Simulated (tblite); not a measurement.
# C5H10 (cyclopentane) at GFN2-xTB

Aim: the electronic atomisation energy of C5H10 (cyclopentane) at GFN2-xTB, from 3 runs. Input form: a Python script.

The calculation is run with tblite 0.8.0.

9 further runs of the same task are left out: 9 set aside as unsound or not needed.

## 1. The molecule

C5H10 has 15 atoms, charge 0, and is taken as a singlet. SMILES: `C1CCCC1`. Geometry: optimised at GFN2-xTB. This is one conformer, not always the lowest.

Bond lengths: C1–C2 1.525 Å, C2–C3 1.529 Å, C3–C4 1.539 Å, C1–C5 1.528 Å, C4–C5 1.539 Å, C1–H6 1.089 Å, C1–H7 1.091 Å, C2–H8 1.091 Å, C2–H9 1.089 Å, C3–H10 1.091 Å, C3–H11 1.089 Å, C4–H12 1.090 Å, C4–H13 1.090 Å, C5–H14 1.089 Å, C5–H15 1.091 Å. Some angles: C1–C2–C3 103.0°, C2–C1–C5 102.9°, C2–C3–C4 105.2°, C3–C4–C5 106.1°, C1–C5–C4 105.1°, C1–C2–H8 109.7°, C1–C2–H9 112.9°, C3–C2–H8 110.2°, C3–C2–H9 112.5°, C2–C1–H6 112.9°.

## 2. Vibrational wavenumbers at GFN2-xTB

geom.xyz reads:

```xyz
15

C     -0.794103     0.948920     0.314021
C     -0.272015    -0.144987     1.238926
C      0.989369    -0.627553     0.522991
C      0.672861    -0.502554    -0.978170
C     -0.612352     0.338355    -1.075171
H     -1.829362     1.219097     0.518417
H     -0.176943     1.843244     0.415892
H     -1.002210    -0.953680     1.301487
H     -0.067458     0.213487     2.246984
H      1.826662     0.021204     0.784075
H      1.256009    -1.645899     0.802637
H      0.525123    -1.482832    -1.430593
H      1.496245    -0.020192    -1.504378
H     -0.548196     1.097844    -1.853232
H     -1.463650    -0.304422    -1.303906
```

script.py reads:

```python
import json
import numpy as np
from tblite.interface import Calculator
from tblite.interface import symbols_to_numbers
from ase.data import atomic_masses

symbols = list(map(str, np.loadtxt("geom.xyz", skiprows=2, usecols=0, dtype=str, ndmin=1)))
numbers = np.array(symbols_to_numbers(symbols))
positions = np.loadtxt("geom.xyz", skiprows=2, usecols=(1, 2, 3), ndmin=2) / 0.529177210903

tb = Calculator("GFN2-xTB", numbers, positions, charge=0, uhf=0)
tb.set("verbosity", 0)
tb.set("accuracy", 0.01)
res = tb.singlepoint()
h = 0.005  # bohr
n = positions.size
H, D = np.zeros((n, n)), np.zeros((n, 3))
for a in range(n):
    g, d = [], []
    for sign in (1, -1):
        x = positions.ravel().copy()
        x[a] += sign * h
        tb.update(x.reshape(-1, 3))
        y = tb.singlepoint()
        g.append(y.get('gradient').ravel())
        d.append(y.get('dipole'))
    H[a], D[a] = (g[0] - g[1]) / (2 * h), (d[0] - d[1]) / (2 * h)
mass = np.repeat(atomic_masses[numbers], 3)
H = (H + H.T) / 2 / np.sqrt(np.outer(mass, mass))
# project out translations and rotations
com = positions - atomic_masses[numbers] @ positions / atomic_masses[numbers].sum()
T = [np.tile(v, len(numbers)) for v in np.eye(3)] + [np.cross(com, v).ravel() for v in np.eye(3)]
U, sv, _ = np.linalg.svd((np.array(T) * np.sqrt(mass)).T)
Q = U[:, (sv > 1e-3 * sv.max()).sum():]
w, V = np.linalg.eigh(Q.T @ H @ Q)
freq = np.sign(w) * np.sqrt(np.abs(w)) * 5140.487
inten = (((Q @ V).T / np.sqrt(mass)) @ D) ** 2
inten = inten.sum(axis=1) * 974.88
print(f"E = {res.get('energy'):.8f} Eh, max gradient {np.abs(res.get('gradient')).max():.2e} Eh/bohr")
print("mode   frequency/cm^-1   IR/(km/mol)")
for i, (v, s) in enumerate(zip(freq, inten), 1):
    print(f"{i:4d} {v:14.2f} {s:14.3f}")
zpe = freq[freq > 0].sum() / 2 / 219474.63
print(f"imaginary modes: {(freq < -10).sum()}, zero-point energy {zpe:.6f} Eh = {zpe * 2625.4996:.4f} kJ/mol")
out = {k: np.asarray(res.get(k)).tolist() for k in ("energy", "gradient", "charges", "dipole", "orbital-energies", "orbital-occupations")}
out.update(symbols=symbols, positions=(positions * 0.529177210903).tolist(), frequencies=freq.tolist(), intensities=inten.tolist(), zpe=zpe)
json.dump(out, open("results.json", "w"))
```

Run with:

```console
python script.py
```

The program printed:

```text
E = -15.81431470 Eh, max gradient 1.33e-05 Eh/bohr
mode   frequency/cm^-1   IR/(km/mol)
   1           9.76          0.001
   2         252.78          0.010
   3         557.05          4.328
   4         612.99          0.176
   5         803.31          2.885
   6         840.43          0.551
   7         876.60          1.576
   8         954.60          0.213
   9         965.42          0.302
  10         980.42          0.937
  11        1000.20          1.721
  12        1030.29          0.658
  13        1101.18          0.019
  14        1125.82          0.084
  15        1163.39          0.000
  16        1190.86          0.320
  17        1206.55          0.579
  18        1218.34          0.044
  19        1239.28          0.560
  20        1296.55          0.067
  21        1307.62          0.198
  22        1323.55          0.057
  23        1324.57          0.738
  24        1325.03          0.752
  25        1484.03          0.029
  26        1488.10          0.031
  27        1498.29          0.093
  28        1498.53          0.117
  29        1516.56          0.172
  30        2971.06          0.229
  31        2971.89          0.044
  32        2983.78          0.715
  33        2986.00         15.350
  34        2998.68         75.112
  35        3000.33          0.000
  36        3005.31        145.773
  37        3008.73        117.076
  38        3009.69        131.333
  39        3012.85          6.985
imaginary modes: 0, zero-point energy 0.139288 Eh = 365.7011 kJ/mol
```

Run time: 0.34 s. Hardware: 1 thread of Arm Neoverse V2, shared host.

## 3. The C atom: a single-point energy at GFN2-xTB

job.py reads:

```python
import json
import numpy as np
from tblite.interface import Calculator

symbols = ["C"]
numbers = np.array([6])
positions = np.array([  # bohr
    [0.000000, 0.000000, 0.000000],
])

calc = Calculator("GFN2-xTB", numbers, positions, charge=0, uhf=2)
calc.set("accuracy", 0.1)
calc.add("spin-polarization", 1.0)
result = calc.singlepoint()

print(f"Energy: {result.get('energy') * 627.5095:.8f} kcal/mol")
eps = np.atleast_2d(result.get("orbital-energies")) * 27.211386
occ = np.atleast_2d(result.get("orbital-occupations"))
filled = occ.sum(axis=0) if eps.shape[0] == 1 else occ[0]
homo = np.nonzero(filled > 0.5)[0].max()
print("  MO   occupation   energy/eV")
for i in range(max(0, homo - 4), min(eps.shape[1], homo + 5)):
    print(f"{i + 1:4d} {filled[i]:10.4f} {eps[0, i]:12.4f}")
mu = result.get("dipole") * 2.541746
print(f"dipole: {np.linalg.norm(mu):.4f} D, components " + " ".join(f"{c:.4f}" for c in mu))
q = result.get("charges")
print("Charges:", " ".join(f"{s}{i + 1}={c:+.4f}" for i, (s, c) in enumerate(zip(symbols, q))))
out = {k: np.asarray(result.get(k)).tolist() for k in ("energy", "gradient", "charges", "dipole", "orbital-energies", "orbital-occupations")}
out.update(symbols=symbols, positions=(positions * 0.529177210903).tolist())
json.dump(out, open("results.json", "w"))
```

Run with:

```console
python job.py
```

The program printed:

```text
------------------------------------------------------------
  cycle        total energy    energy error   density error
------------------------------------------------------------
      1     -1.838646371365  -1.8386464E+00   5.2223297E-01
      2     -1.838646371365   0.0000000E+00   3.1333978E-01
      3     -1.838646371365   0.0000000E+00   1.8798507E-05
      4     -1.838646371365   0.0000000E+00   8.7665014E-14
------------------------------------------------------------

 total:                                   0.001 sec
Energy: -1153.76806517 kcal/mol
  MO   occupation   energy/eV
   1     1.0000     -20.1878
   2     0.6667     -14.1114
   3     0.6667     -14.1114
   4     0.6667     -14.1114
dipole: 0.0000 D, components 0.0000 0.0000 0.0000
Charges: C1=+0.0000
```

Run time: 0.12 s. Hardware: 1 thread of Arm Neoverse V2, shared host.

## 4. The H atom: a single-point energy at GFN2-xTB

input.xyz reads:

```xyz
1

H      0.000000     0.000000     0.000000
```

job.py reads:

```python
import json
import numpy as np
from tblite.interface import Calculator
from tblite.interface import symbols_to_numbers

symbols = list(map(str, np.loadtxt("input.xyz", skiprows=2, usecols=0, dtype=str, ndmin=1)))
numbers = np.array(symbols_to_numbers(symbols))
positions = np.loadtxt("input.xyz", skiprows=2, usecols=(1, 2, 3), ndmin=2) / 0.52917721

calc = Calculator("GFN2-xTB", numbers, positions, charge=0, uhf=1)
calc.set("accuracy", 0.1)
calc.add("spin-polarization", 1.0)
sp = calc.singlepoint()

print(f"Energy: {sp.get('energy'):.8f} Eh")
eps = np.atleast_2d(sp.get("orbital-energies")) * 27.211386
occ = np.atleast_2d(sp.get("orbital-occupations"))
filled = occ.sum(axis=0) if eps.shape[0] == 1 else occ[0]
homo = np.nonzero(filled > 0.5)[0].max()
print(f"HOMO {eps[0, homo]:.4f} eV")
if homo + 1 < eps.shape[1]:
    print(f"LUMO {eps[0, homo + 1]:.4f} eV, gap {eps[0, homo + 1] - eps[0, homo]:.4f} eV")
mu = sp.get("dipole") * 2.541746
print(f"Dipole moment: {np.linalg.norm(mu):.4f} D, components " + " ".join(f"{c:.4f}" for c in mu))
q = sp.get("charges")
print("Charges:", " ".join(f"{s}{i + 1}={c:+.4f}" for i, (s, c) in enumerate(zip(symbols, q))))
out = {k: np.asarray(sp.get(k)).tolist() for k in ("energy", "gradient", "charges", "dipole", "orbital-energies", "orbital-occupations")}
out.update(symbols=symbols, positions=(positions * 0.529177210903).tolist())
json.dump(out, open("results.json", "w"))
```

Run the same way, it converges to -0.42930 Eh (log not shown).

## 5. Summary of results

Level: GFN2-xTB.

| quantity | value |
| --- | --- |
| molecule: total energy | -15.81431 Eh |
| molecule: dipole moment | 0.00 D |
| molecule: HOMO energy | -11.28 eV |
| molecule: LUMO energy | 1.92 eV |
| molecule: HOMO–LUMO gap | 13.20 eV |
| molecule: largest force on an atom | 0.001 eV/Å |
| molecule: lowest harmonic wavenumber | 10 cm⁻¹ |
| molecule: highest harmonic wavenumber | 3013 cm⁻¹ |
| molecule: zero-point energy | 365.7 kJ/mol |
| C atom: total energy | -1.83865 Eh |
| C atom: dipole moment | 0.00 D |
| C atom: HOMO energy (as the program lists it) | -14.11 eV |
| C atom: largest force on an atom | 0.000 eV/Å |
| H atom: total energy | -0.42930 Eh |
| H atom: dipole moment | 0.00 D |
| H atom: HOMO energy (as the program lists it) | -12.66 eV |
| H atom: largest force on an atom | 0.000 eV/Å |
| electronic atomisation energy | 63.352 eV |

What this shows: Taking the molecule apart into free atoms costs 63.35 eV (6113 kJ/mol), before zero-point energy and without spin-orbit coupling. Tight-binding and semi-empirical models aren't fitted to free atoms, so this value can be far from the true one. All 39 modes (molecule) are real, though the softest (10 cm⁻¹) is within numerical noise.
